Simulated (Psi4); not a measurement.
# AgI (SMILES [Ag][I]) at PBE0/def2-TZVPPD (core potential)

What is the vertical singlet–triplet gap of AgI at PBE0/def2-TZVPPD (core potential)? 

The results are computed with Psi4 1.11.

13 further runs of the same task are left out: 13 that didn't finish.

**1. Starting point**

AgI: 2 atoms, total charge 0, spin state singlet. As SMILES, `[Ag][I]`. The bond length is the measured one.

Bond lengths: Ag1–I2 2.545 Å.

**2. The energy at PBE0/def2-TZVPPD (core potential)**

agi.json

```json
{
 "schema_name": "qcschema_input",
 "schema_version": 1,
 "molecule": {
  "schema_name": "qcschema_molecule",
  "schema_version": 2,
  "symbols": ["Ag", "I"],
  "geometry": [0.0, 0.0, 0.0, 0.0, 0.0, 4.80863678],
  "molecular_charge": 0,
  "molecular_multiplicity": 1,
  "fix_symmetry": "c1",
  "fix_com": true,
  "fix_orientation": true
 },
 "driver": "energy",
 "model": {
  "method": "pbe0",
  "basis": "def2-TZVPPD"
 },
 "keywords": {
  "puream": true,
  "e_convergence": 1e-09,
  "d_convergence": 1e-08,
  "scf_type": "pk",
  "dft_radial_points": 99,
  "dft_spherical_points": 590
 }
}
```

Started as:

```
$ psi4 --qcschema agi.json -n 1 --memory 1600MB
```

stdout:

```text
[...]
    !!!  WARNING: ECP capability is in beta. Please check occupations closely.  !!!
[...]
  Running in c1 symmetry.
[...]
  Nuclear repulsion =   98.780594528497545
[...]
  Multiplicity = 1
[...]
  Nalpha       = 22
  Nbeta        = 22
[...]
    Number of basis functions: 115
[...]
   @RKS iter   1:  -443.95580040138765   -1.57287e+00   1.10299e-02 ADIIS/DIIS
[...]
   @RKS iter  14:  -444.75513624993903   -1.47793e-12   2.92329e-09 DIIS
[...]
    Orbital Energies [Eh]
    ---------------------
    Doubly Occupied:
       1A     -6.866740     2A     -4.878714     3A     -4.871282
       4A     -4.871282     5A     -3.808776     6A     -2.397992
       7A     -2.393094     8A     -2.393094     9A     -1.905791
      10A     -1.903146    11A     -1.903146    12A     -1.896691
      13A     -1.896690    14A     -0.672450    15A     -0.400922
      16A     -0.390014    17A     -0.390014    18A     -0.378959
      19A     -0.378959    20A     -0.284763    21A     -0.250963
      22A     -0.250963
[...]
  @RKS Final Energy:  -444.75513624993903
   => Energetics <=
    Nuclear Repulsion Energy =             98.7805945284975451
    One-Electron Energy =                -976.9056638908080004
    Two-Electron Energy =                 461.1711593609711599
    DFT Exchange-Correlation Energy =     -27.8012262485997184
    Empirical Dispersion Energy =           0.0000000000000000
    VV10 Nonlocal Energy =                  0.0000000000000000
    Total Energy =                       -444.7551362499390279
[...]
 Multipole Moments:
 ------------------------------------------------------------------------------------
     Multipole            Electronic (a.u.)      Nuclear  (a.u.)        Total (a.u.)
 ------------------------------------------------------------------------------------
 L = 1.  Multiply by 2.5417464519 to convert [e a0] to [Debye]
 Dipole X            :          0.0000002            0.0000000            0.0000002
 Dipole Y            :         -0.0000000            0.0000000           -0.0000000
 Dipole Z            :       -122.1739153          120.2159195           -1.9579958
 Magnitude           :                                                    1.9579958
[...]
```

The result, in JSON:

```text
{
 "driver": "energy",
 "model": {
  "method": "pbe0",
  "basis": "def2-TZVPPD"
 },
 "success": true,
 "return_result": -444.755136249939,
 "properties": {
  "calcinfo_nbasis": 115,
  "calcinfo_nmo": 115,
  "calcinfo_nalpha": 22,
  "calcinfo_nbeta": 22,
  "calcinfo_natom": 2,
  "nuclear_repulsion_energy": 98.78059452849755,
  "return_energy": -444.755136249939,
  "scf_one_electron_energy": -976.905663890808,
  "scf_two_electron_energy": 461.17115936097116,
  "scf_xc_energy": -27.80122624859972,
  "scf_dipole_moment": [1.6796495365363722e-07, -3.741262070297116e-08, -1.9579957676363478],
  "scf_total_energy": -444.755136249939,
  "scf_iterations": 14
 }
}
```

It took 6.9 s on 1 thread of AMD EPYC 9R45 (Zen 5), shared host; peak memory 0.67 GiB.

**3. The triplet**

calc.inp

```
memory 1600 mb

molecule {
  0 3
  Ag     0.00000000     0.00000000     0.00000000
  I      0.00000000     0.00000000     4.80863678
  units bohr
  symmetry c1
  no_reorient
  no_com
}

set {
  basis def2-TZVPPD
  reference uks
  puream true
  e_convergence 1e-09
  d_convergence 1e-08
  scf_type pk
  dft_radial_points 99
  dft_spherical_points 590
  maxiter 100
}

e_tot, wfn = energy('pbe0', return_wfn=True)
oeprop(wfn, 'WIBERG_LOWDIN_INDICES', 'LOWDIN_CHARGES', 'MAYER_INDICES')
print_variables()
```

Started as:

```
$ psi4 -i calc.inp -o calc.out -n 1
```

calc.out:

```text
[...]
    !!!  WARNING: ECP capability is in beta. Please check occupations closely.  !!!
[...]
  Running in c1 symmetry.
[...]
  Nuclear repulsion =   98.780594528497545
[...]
  Multiplicity = 3
[...]
  Nalpha       = 23
  Nbeta        = 21
[...]
    Number of basis functions: 115
[...]
   @UKS iter   1:  -443.39938866286212   -1.01646e+00   1.34666e-02 ADIIS/DIIS
[...]
   @UKS iter  20:  -444.65528407792135   -1.98952e-11   8.80366e-09 DIIS
[...]
   @S^2 Observed:                2.005633941E+00
[...]
    Orbital Energies [Eh]
    ---------------------
    Alpha Occupied:
       1A     -6.956041     2A     -4.973862     3A     -4.959241
       4A     -4.955919     5A     -3.796757     6A     -2.386092
       7A     -2.383245     8A     -2.373374     9A     -1.999889
      10A     -1.996414    11A     -1.993608    12A     -1.981814
      13A     -1.981663    14A     -0.765848    15A     -0.414191
      16A     -0.397360    17A     -0.379755    18A     -0.361287
      19A     -0.361218    20A     -0.345768    21A     -0.318504
      22A     -0.315397    23A     -0.163285
    Alpha Virtual:
      24A     -0.013486    25A     -0.008134    26A     -0.000114
[...]
  @UKS Final Energy:  -444.65528407792135
   => Energetics <=
    Nuclear Repulsion Energy =             98.7805945284975451
    One-Electron Energy =                -975.1234613985757278
    Two-Electron Energy =                 459.4340524189555595
    DFT Exchange-Correlation Energy =     -27.7464696267987136
    Empirical Dispersion Energy =           0.0000000000000000
    VV10 Nonlocal Energy =                  0.0000000000000000
    Total Energy =                       -444.6552840779213511
[...]
 Multipole Moments:
 ------------------------------------------------------------------------------------
     Multipole            Electronic (a.u.)      Nuclear  (a.u.)        Total (a.u.)
 ------------------------------------------------------------------------------------
 L = 1.  Multiply by 2.5417464519 to convert [e a0] to [Debye]
 Dipole X            :          0.0000004            0.0000000            0.0000004
 Dipole Y            :         -0.0000004            0.0000000           -0.0000004
 Dipole Z            :       -119.3088682          120.2159195            0.9070513
 Magnitude           :                                                    0.9070513
[...]
```

Wall time 12 s (1 thread of AMD EPYC 9R45 (Zen 5), shared host); peak memory 0.67 GiB.

**4. Results**

At PBE0/def2-TZVPPD (core potential):

```
                                        quantity          value
                           singlet: total energy  -444.75514 Eh
                          singlet: dipole moment         4.98 D
                            singlet: HOMO energy       -6.83 eV
                            singlet: LUMO energy       -3.08 eV
                          singlet: HOMO–LUMO gap        3.75 eV
                           triplet: total energy  -444.65528 Eh
                          triplet: dipole moment         2.31 D
     triplet: HOMO energy (highest over α and β)       -4.44 eV
                                   triplet: ⟨S²⟩          2.006
vertical energy of the triplet above the singlet       2.717 eV
```

In words: At this shape the triplet lies 2.72 eV (262 kJ/mol) above the singlet.
